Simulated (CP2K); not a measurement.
# O3LYP-D3(0)/def2-SVPD (lebedev grid 110, ngrids 5, radial grid 150) run of BCl2F (dichlorofluoroborane)

Aim: the energy change on altering one bond length of BCl2F (dichlorofluoroborane) at O3LYP-D3(0)/def2-SVPD (lebedev grid 110, ngrids 5, radial grid 150), from 2 runs. 

Program for the calculation: CP2K 2026.2.

1 further run of the same task is left out (set aside as unsound or not needed). Runs told in other sessions of the task aren't counted.

## Step 1: The structure to begin with

The species is BCl2F (4 atoms), meant as a singlet with charge 0. As SMILES, `FB(Cl)Cl`. The coordinates come from a PBE0-D4/def2-TZVP relaxation.

Bond lengths: F1–B2 1.310 Å, B2–Cl3 1.739 Å, B2–Cl4 1.739 Å. Angles: F1–B2–Cl3 119.3°, F1–B2–Cl4 119.3°, Cl3–B2–Cl4 121.5°.

## Step 2: Energy and gradient at O3LYP-D3(0)/def2-SVPD (lebedev grid 110, ngrids 5, radial grid 150)

mol.inp reads:

```
&GLOBAL
  PROJECT_NAME mol
  RUN_TYPE ENERGY_FORCE
  PRINT_LEVEL MEDIUM
&END GLOBAL

&FORCE_EVAL
  METHOD QS
  &DFT
    BASIS_SET_FILE_NAME ./def2_svpd.basis
    POTENTIAL_FILE_NAME POTENTIAL
    CHARGE 0
    MULTIPLICITY 1
    &QS
      METHOD GAPW
      EPS_DEFAULT 1.0E-10
    &END QS
    &MGRID
      CUTOFF 320
      REL_CUTOFF 60
      NGRIDS 5
    &END MGRID
    &POISSON
      PERIODIC NONE
      POISSON_SOLVER MULTIPOLE
    &END POISSON
    &SCF
      SCF_GUESS ATOMIC
      EPS_SCF 5.0E-07
      MAX_SCF 100
      ADDED_MOS 3
      &DIAGONALIZATION
        ALGORITHM STANDARD
      &END DIAGONALIZATION
      &MIXING
        METHOD DIRECT_P_MIXING
        ALPHA 0.4
      &END MIXING
    &END SCF
    &XC
      &XC_FUNCTIONAL
        &HYB_GGA_XC_O3LYP
        &END HYB_GGA_XC_O3LYP
      &END XC_FUNCTIONAL
      &HF
        FRACTION 0.1161
        &SCREENING
          EPS_SCHWARZ 1.0E-09
          SCREEN_ON_INITIAL_P F
        &END SCREENING
        &INTERACTION_POTENTIAL
          POTENTIAL_TYPE COULOMB
        &END INTERACTION_POTENTIAL
        &MEMORY
          MAX_MEMORY 1050
        &END MEMORY
      &END HF
      &VDW_POTENTIAL
        POTENTIAL_TYPE PAIR_POTENTIAL
        &PAIR_POTENTIAL
          TYPE DFTD3
          PARAMETER_FILE_NAME dftd3.dat
          REFERENCE_FUNCTIONAL O3LYP
          R_CUTOFF 15
        &END PAIR_POTENTIAL
      &END VDW_POTENTIAL
    &END XC
    &PRINT
      &MOMENTS
        PERIODIC F
        REFERENCE COM
        MAX_MOMENT 1
      &END MOMENTS
      &MO ON
        ENERGIES T
        OCCUPATION_NUMBERS T
        NDIGITS 6
        &EACH
          QS_SCF 0
        &END EACH
        ADD_LAST NUMERIC
      &END MO
      &HIRSHFELD OFF
      &END HIRSHFELD
    &END PRINT
  &END DFT
  &SUBSYS
    &CELL
      ABC [angstrom] 11.6 10.6 10
      PERIODIC NONE
    &END CELL
    &COORD
      F      5.975510     4.281270     4.323695
      B      5.869050     5.365980     5.050845
      Cl     4.311600     5.820370     5.676305
      Cl     7.288400     6.318730     5.368695
    &END COORD
    &KIND F
      BASIS_SET def2-SVPD
      POTENTIAL ALL
      LEBEDEV_GRID 110
      RADIAL_GRID 150
    &END KIND
    &KIND B
      BASIS_SET def2-SVPD
      POTENTIAL ALL
      LEBEDEV_GRID 110
      RADIAL_GRID 150
    &END KIND
    &KIND Cl
      BASIS_SET def2-SVPD
      POTENTIAL ALL
      LEBEDEV_GRID 110
      RADIAL_GRID 150
    &END KIND
  &END SUBSYS
  &PRINT
    &FORCES ON
    &END FORCES
  &END PRINT
&END FORCE_EVAL
```

Run with:

```bash
OMP_NUM_THREADS=1 cp2k.psmp -i mol.inp -o mol.out
```

Output:

```text
CP2K| version string:                                       CP2K version 2026.2
[...]
 GLOBAL| Method name                                                        CP2K
[...]
 GLOBAL| Run type                                                   ENERGY_FORCE
[...]
 DFT| Spin restricted Kohn-Sham (RKS) calculation                            RKS
 DFT| Multiplicity                                                             1
[...]
 DFT| Charge                                                                   0
[...]
 FUNCTIONAL| HYB_GGA_XC_O3LYP:
[...]
 QS| Method:                                                                GAPW
[...]
 QS| Density cutoff [a.u.]:                                                160.0
[...]
 QS| Relative density cutoff [a.u.]:                                        30.0
[...]
                             - Atoms:                                          4
[...]
                             - Spherical basis functions:                     97
[...]
 Number of electrons:                                                         48
[...]
     1 P_Mix/Diag. 0.40E+00    6.3     0.77855442     -1045.3527424083 -1.05E+03
[...]
    13 DIIS/Diag.  0.94E-06    2.4     0.00000025     -1044.8255096979 -2.05E-12
  *** SCF run converged in    13 steps ***
[...]
  Overlap energy of the core charge distribution:               0.00000822093089
  Self energy of the core charge distribution:               -518.50058028702358
  Core Hamiltonian energy:                                   -541.92677714916090
  Hartree energy:                                              84.06982653961101
  Exchange-correlation energy:                                -11.63022390112928
  Hartree-Fock Exchange energy:                                -8.01910762205542
  Dispersion energy:                                           -0.00128996927502
[...]
                     Mulliken Population Analysis
 #  Atom  Element  Kind  Atomic population                           Net charge
       1     F        1          9.317989                             -0.317989
       2     B        2          3.844795                              1.155205
       3     Cl       3         17.418561                             -0.418561
       4     Cl       3         17.418655                             -0.418655
 # Total charge                             48.000000                  0.000000
[...]
  Dipole moment [Debye]
    X= -0.2239839E-01 Y=  0.2090319E+00 Z=  0.1389489E+00  Total=      0.2519976
  Decoupling Energy:                                               0.0000406202
 ENERGY| Total FORCE_EVAL ( QS ) energy [hartree]          -1044.825509697852340
 FORCES| Atomic forces [hartree/bohr]
 FORCES|   Atom     x               y               z               |f|
 FORCES|      1  9.34676418E-04 -9.44419380E-03 -6.32905909E-03   1.14071647E-02
 FORCES|      2 -3.77473801E-04  3.58053658E-03  2.40704233E-03   4.33088692E-03
 FORCES|      3 -7.25731722E-03  1.76375752E-03  2.67255049E-03   7.93234013E-03
 FORCES|      4  6.70193735E-03  4.10436178E-03  1.24393119E-03   7.95670250E-03
 FORCES| Sum     1.82275304E-06  4.46208362E-06 -5.53508017E-06
 FORCES| Total atomic force                                       7.33960022E-06
[...]
```

Wall time 50 s (1 thread of Arm Neoverse V1, shared host); peak memory 0.82 GiB.

## Step 3: The distorted shape

molecule.inp reads:

```
&force_eval
  method QS
  &dft
    basis_set_file_name ./def2_svpd.basis
    potential_file_name POTENTIAL
    &qs
      method GAPW
      eps_default 1.0E-10
    &end
    &mgrid
      cutoff 320
      rel_cutoff 60
      ngrids 5
    &end
    &poisson
      periodic NONE
      poisson_solver MULTIPOLE
    &end
    &scf
      scf_guess ATOMIC
      eps_scf 5.0E-07
      max_scf 100
      added_mos 3
      &diagonalization
        algorithm STANDARD
      &end
      &mixing
        method DIRECT_P_MIXING
        alpha 0.4
      &end
    &end
    &xc
      &xc_functional
        &hyb_gga_xc_o3lyp
        &end
      &end
      &hf
        fraction 0.1161
        &screening
          eps_schwarz 1.0E-09
        &end
        &memory
          max_memory 1050
        &end
      &end
      &vdw_potential
        potential_type PAIR_POTENTIAL
        &pair_potential
          type DFTD3
          parameter_file_name dftd3.dat
          reference_functional O3LYP
          r_cutoff 15
        &end
      &end
    &end
    &print
      &moments
        periodic F
        reference COM
        max_moment 1
      &end
      &mo ON
        energies T
        occupation_numbers T
        ndigits 6
        &each
          qs_scf 0
        &end
        add_last NUMERIC
      &end
      &hirshfeld OFF
      &end
    &end
  &end
  &subsys
    &cell
      abc 11.9 10.8 10
      periodic NONE
    &end
    &coord
      F      5.983584     4.286001     4.323695
      B      5.877124     5.370711     5.050845
      Cl     4.319674     5.825101     5.676305
      Cl     7.580326     6.513999     5.432261
    &end
    &kind F
      basis_set def2-SVPD
      potential ALL
      lebedev_grid 110
      radial_grid 150
    &end
    &kind B
      basis_set def2-SVPD
      potential ALL
      lebedev_grid 110
      radial_grid 150
    &end
    &kind Cl
      basis_set def2-SVPD
      potential ALL
      lebedev_grid 110
      radial_grid 150
    &end
  &end
  &print
    &forces ON
    &end
  &end
&end

&global
  project molecule
  run_type ENERGY_FORCE
  print_level MEDIUM
&end
```

Run with:

```bash
OMP_NUM_THREADS=1 cp2k.psmp molecule.inp > molecule.out
```

Output (excerpt; [...] marks lines left out):

```text
CP2K| version string:                                       CP2K version 2026.2
[...]
 GLOBAL| Method name                                                        CP2K
[...]
 GLOBAL| Run type                                                   ENERGY_FORCE
[...]
 DFT| Spin restricted Kohn-Sham (RKS) calculation                            RKS
 DFT| Multiplicity                                                             1
[...]
 DFT| Charge                                                                   0
[...]
 FUNCTIONAL| HYB_GGA_XC_O3LYP:
[...]
 QS| Method:                                                                GAPW
[...]
 QS| Density cutoff [a.u.]:                                                160.0
[...]
 QS| Relative density cutoff [a.u.]:                                        30.0
[...]
                             - Atoms:                                          4
[...]
                             - Spherical basis functions:                     97
[...]
 Number of electrons:                                                         48
[...]
     1 P_Mix/Diag. 0.40E+00    6.4     0.73683222     -1045.1222793247 -1.05E+03
[...]
    13 DIIS/Diag.  0.82E-06    2.5     0.00000022     -1044.7978233766 -2.96E-12
  *** SCF run converged in    13 steps ***
[...]
  Overlap energy of the core charge distribution:               0.00000726111151
  Self energy of the core charge distribution:               -518.50058028702358
  Core Hamiltonian energy:                                   -542.18872931270312
  Hartree energy:                                              84.32712020158267
  Exchange-correlation energy:                                -11.54604755222752
  Hartree-Fock Exchange energy:                                -8.00599068691726
  Dispersion energy:                                           -0.00186022023569
[...]
                     Mulliken Population Analysis
 #  Atom  Element  Kind  Atomic population                           Net charge
       1     F        1          9.269371                             -0.269371
       2     B        2          3.811769                              1.188231
       3     Cl       3         17.359829                             -0.359829
[...]
 ENERGY| Total FORCE_EVAL ( QS ) energy [hartree]          -1044.797823376559109
[...]
```

Wall time 52 s (1 thread of Arm Neoverse V1, shared host); peak memory 0.86 GiB.

## Step 4: What came out

At O3LYP-D3(0)/def2-SVPD (lebedev grid 110, ngrids 5, radial grid 150):

| quantity | value |
| --- | --- |
| first shape: total energy | -1044.82551 Eh |
| first shape: dipole moment | 0.25 D |
| first shape: HOMO energy | -8.71 eV |
| first shape: LUMO energy | -1.58 eV |
| first shape: HOMO–LUMO gap | 7.14 eV |
| first shape: dispersion energy | -3.39 kJ/mol |
| first shape: largest force on an atom | 0.587 eV/Å |
| distorted shape: total energy | -1044.79782 Eh |
| distorted shape: dipole moment | 1.54 D |
| distorted shape: HOMO energy | -8.39 eV |
| distorted shape: LUMO energy | -2.16 eV |
| distorted shape: HOMO–LUMO gap | 6.23 eV |
| distorted shape: dispersion energy | -4.88 kJ/mol |
| distorted shape: largest force on an atom | 3.534 eV/Å |
| energy change with the B2–Cl4 bond stretched from 1.739 to 2.087 Å | 0.753 eV |

**Reading.** With the B2–Cl4 bond stretched from 1.739 to 2.087 Å the energy rises by 0.75 eV (17.4 kcal/mol). The first shape isn't relaxed at this level, so the change isn't measured from a minimum. The largest force (first shape) is 0.59 eV/Å: the shape isn't a stationary point for this species at this level.
